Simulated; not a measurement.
Run this with the Python package of the program (0.2.0) and show what comes out.

`run_bde.py`
```python
# -*- coding: utf-8 -*-
"""X-H bond energies and deprotonation of CH6INSi without relaxation."""

import dft as az


def single_point(molecule, charge=0, unpaired=0):
    calc = (
        molecule.calculation()
        .basis(gaussian="def2-SVP")
        .functional("R2SCAN0")
    )
    if charge:
        calc = calc.charge(charge)
    if unpaired:
        calc = calc.spin("collinear", total=unpaired)
    return calc.run(threads=1).report["free_energy_ev"]

def without(molecule, index):
    rest = az.Crystal.molecule()
    for i, site in enumerate(molecule.cartesian_sites):
        if i != index:
            rest = rest.atom(site.symbol, site.position_ang)
    return rest


def main():
    system = (
        az.Crystal.molecule()
        .atom("N", (-1.1184, 0.9527, -0.1212))
        .atom("C", (-0.5133, -0.2841, -0.4305))
        .atom("Si", (1.1211, -0.4646, 0.3961))
        .atom("I", (0.9578, -0.5925, 2.8415))
        .atom("H", (-2.0903, 1.0054, -0.5807))
        .atom("H", (-0.6509, 1.7858, -0.5584))
        .atom("H", (-1.141, -1.0946, -0.1086))
        .atom("H", (-0.3458, -0.3522, -1.5206))
        .atom("H", (2.0404, 0.7022, 0.1179))
        .atom("H", (1.8234, -1.7092, -0.0327))
    )

    whole = single_point(system, 0)
    hydrogen = single_point(az.Crystal.molecule().atom("H", (0, 0, 0)), 0, 1)
    print(f"E(molecule) = {whole:.5f} eV, E(H) = {hydrogen:.5f} eV")
    for index in [5, 7, 9]:
        radical = single_point(without(system, index), 0, 1)
        print(f"H{index}: homolysis {96.485332 * (radical + hydrogen - whole):.1f} kJ/mol")
        anion = single_point(without(system, index), -1)
        print(f"H{index}: loss of a proton {96.485332 * (anion - whole):.1f} kJ/mol")


if __name__ == "__main__":
    main()
```

`python run_bde.py` gives:
```text
E(molecule) = -18599.25267 eV, E(H) = -13.58464 eV
H5: homolysis 418.7 kJ/mol
H5: loss of a proton 1722.9 kJ/mol
H7: homolysis 380.0 kJ/mol
H7: loss of a proton 1663.0 kJ/mol
H9: homolysis 377.5 kJ/mol
H9: loss of a proton 1618.5 kJ/mol
```

Notes:
- Total energies depend on the basis set; only differences at equal settings carry meaning.
- The geometry is a force-field or estimated start, not a minimum of this method, and the basis set is short of its limit. All parts are taken at fixed geometry, without zero-point energy.
- def2 sets replace the cores of elements past krypton by effective core potentials.
- The spin-orbit lowering of heavy atoms is left out.
- Anions want diffuse functions, which this basis lacks.
- Run time: 58 s on 1 thread of Arm Neoverse V2, with other jobs on the host, peak memory 0.4 GiB.

(A comment or docstring line of the script was reworded after the run, the code is as it ran; lines on the test bed's own set-up are left out of the output.)
